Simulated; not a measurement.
Debugging a rigid scan of one bond length of AlFH2OSe, SMILES [OH][Al]([F])[SeH] (the DFT code, driven from Python).

`scan_alfh2ose.py`
```python
"""Potential curve of AlFH2OSe along one bond."""

import dft as az
from ase import Atoms
import matplotlib.pyplot as plt
import numpy as np

atoms = Atoms(["O", "Al", "F", "Se", "H", "H"], positions=[
    [1.1924, -0.4551, -1.3611],
    [0.1366, -0.5839, 0.1524],
    [0.8253, -1.3315, 1.6098],
    [-2.051, 0.2265, 0.1912],
    [1.5833, 0.4664, -1.3008],
    [-1.6446, 1.6135, 0.6623],
])
geometry = az.Crystal.molecule_from_ase(atoms)

symbols = [site.symbol for site in geometry.cartesian_sites]
start = np.array([site.position_ang for site in geometry.cartesian_sites])
axis = (start[3] - start[1]) / np.linalg.norm(start[3] - start[1])
moving = [3, 5]
lengths, energies = [2.053, 2.147, 2.24, 2.333, 2.427, 2.52, 2.613, 2.753], []
for length in lengths:
    xyz = start.copy()
    xyz[moving] += (length - np.linalg.norm(start[3] - start[1])) * axis
    point = az.Crystal.molecule()
    for symbol, place in zip(symbols, xyz):
        point = point.atom(symbol, place.tolist())
    calculation = point.calculation().basis(gaussian="def-2SVP").functional("hf")
    summary = calculation.run(threads=1).report
    energies.append(summary["free_energy_ev"])
    print(f"r = {length:6.3f} A  E = {energies[-1]:.5f} eV  <S^2> = {abs(summary['mean_field']['state']['spin_squared']):.3f}")

# quartic fit about the minimum
fit = np.polynomial.Polynomial.fit(lengths, np.array(energies) - min(energies), 4).convert()
roots = [r.real for r in fit.deriv().roots() if abs(r.imag) < 1e-9 and fit.deriv(2)(r.real) > 0]
r_e = min(roots, key=lambda r: abs(r - lengths[int(np.argmin(energies))]))
print(f"minimum of the fit at {r_e:.4f} A, force constant {fit.deriv(2)(r_e):.2f} eV/A^2")
plt.figure(figsize=(4.5, 3))
plt.plot(lengths, np.array(energies) - min(energies), "o-")
plt.xlabel("bond length (A)")
plt.ylabel("E - E(min) (eV)")
plt.tight_layout()
plt.savefig("scan.png", dpi=100)
```

```console
$ python scan_alfh2ose.py
Traceback (most recent call last):
  File "scan_alfh2ose.py", line 30, in <module>
    summary = calculation.run(threads=1).report
              ~~~~~~~~~~~~~~~^^^^^^^^^^^
  ...
dft.GaussianBasisError: pseudopotentials/gaussian/def-2svp.bse can't be read: No such file or directory (os error 2)
$ echo $?
1
```
(Library frames cut from the traceback.)

What is wrong, and how is it mended?

The fault: the library has no basis set of that name. Mended:

```diff
--- before
+++ after
@@ -28,3 +28,3 @@
         point = point.atom(symbol, place.tolist())
-    calculation = point.calculation().basis(gaussian="def-2SVP").functional("hf")
+    calculation = point.calculation().basis(gaussian="def2-SVP").functional("hf")
     summary = calculation.run(threads=1).report
```

After the fix:

```console
$ python scan_alfh2ose.py
r =  2.053 A  E = -76649.82857 eV  <S^2> = 0.000
r =  2.147 A  E = -76650.25044 eV  <S^2> = 0.000
r =  2.240 A  E = -76650.45140 eV  <S^2> = 0.000
r =  2.333 A  E = -76650.49775 eV  <S^2> = 0.000
r =  2.427 A  E = -76650.43267 eV  <S^2> = 0.000
r =  2.520 A  E = -76650.29043 eV  <S^2> = 0.000
r =  2.613 A  E = -76650.09474 eV  <S^2> = 0.000
r =  2.753 A  E = -76649.73690 eV  <S^2> = 0.000
minimum of the fit at 2.3198 A, force constant 13.47 eV/A^2
```

Total energies depend on the basis set; only differences at equal settings carry meaning. The rest of the molecule is held rigid at a force-field or estimated start geometry, and the basis set is modest; single-reference methods fail as a bond breaks. Hartree-Fock leaves correlation out, so bond, atomisation and ionisation energies come out well too low. The orbitals are restricted, so S² is zero by construction. It ran for 10 s on 1 thread of Arm Neoverse V1, on a shared host, peak memory 0.26 GiB.
